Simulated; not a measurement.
ClH2O2SSi, SMILES O[Si](O)([S])Cl, a single point from an input written key by key

Computed with the program's Python interface.

Script `clh2o2ssi.py`:
```python
"""ClH2O2SSi through the session interface."""

import dft
import numpy as np

DECK = """
crystal:
  periodic: [false, false, false]
  atoms:
    - { symbol: O, position_ang: [-0.6964, 0.6168, 1.0445] }
    - { symbol: Si, position_ang: [0.0227, 0.0196, -0.273] }
    - { symbol: O, position_ang: [0.831, -1.3209, 0.1446] }
    - { symbol: S, position_ang: [-1.3711, -0.4107, -1.6956] }
    - { symbol: Cl, position_ang: [1.3733, 1.388, -0.9377] }
    - { symbol: H, position_ang: [-1.6944, 0.7919, 0.8692] }
    - { symbol: H, position_ang: [1.5961, -1.1527, 0.8022] }
magnetization:
  spin_polarized: true
  initial_magnetization: 1
basis:
  gaussian: { orbitals: def2-SVP, nuclear_model: point }
hamiltonian:
  xc: pbe
output:
  forces: true
"""

session = dft.Session.from_yaml(DECK)
report = session.plan(threads=1).execute().report

print(f"E = {report['free_energy_ev']:.6f} eV = {report['free_energy_ev'] / 27.211386246:.7f} Ha")
print("converged:", report["converged"], " doubts:", report["published_state_doubts"] or "none")
symbols = ["O", "Si", "O", "S", "Cl", "H", "H"]
state = report["mean_field"]["state"]
print(f"mean field: {state['energy']['hartree']:.7f} Ha, <S^2> = {abs(state['spin_squared']):.4f}, stability: {state.get('stability', {}).get('kind')}")

print("forces (eV/A)")
for symbol, f in zip(symbols, report["forces_ev_ang"]):
    print(f"  {symbol:2s} {f[0]:9.4f} {f[1]:9.4f} {f[2]:9.4f}")
charges = report["charge_distribution"]
dipole = np.array(charges["dipole_moment_e_ang"]) * 4.803205
print("dipole (D): {:.3f} {:.3f} {:.3f}, length {:.3f}".format(*dipole, np.linalg.norm(dipole)))
print("atom  Mulliken   Lowdin")
for symbol, m, l in zip(symbols, charges["mulliken_charges_e"], charges["lowdin_charges_e"]):
    print(f"{symbol:4s} {m:9.3f} {l:8.3f}")
```

```console
$ python clh2o2ssi.py
E = -35334.243769 eV = -1298.5095081 Ha
converged: True  doubts: none
mean field: -1298.5095081 Ha, <S^2> = 0.7521, stability: minimum
forces (eV/A)
  O    -3.2162    1.1052    1.2085
  Si    0.6738    0.0368   -0.1236
  O     2.4230   -0.9624    1.5864
  S    -1.0478   -0.2652   -1.3523
  Cl    0.5378    0.7132   -0.5553
  H     2.1326   -0.1989    0.4921
  H    -1.5031   -0.4287   -1.2558
dipole (D): -0.338 0.353 1.152, length 1.252
atom  Mulliken   Lowdin
O       -0.317    0.063
Si       0.549   -0.514
O       -0.312    0.062
S       -0.152    0.165
Cl      -0.197    0.135
H        0.215    0.043
H        0.214    0.047
```

Notes:
- These settings explore the input space; basis and method may be short of convergence.
- The geometry is a force-field or estimated start, not a minimum of this method, and the basis set is short of its limit.
- The species is open-shell (spin multiplicity 2).
- The Löwdin charges here are taken after orthogonalising the functions within each atom; they differ from plain Löwdin charges, and their signs can be unphysical.
- Timing: 17 s on 1 thread of Arm Neoverse V2, with other jobs on the host, peak memory 0.26 GiB.

(Lines on the test bed's own set-up are left out of the output.)
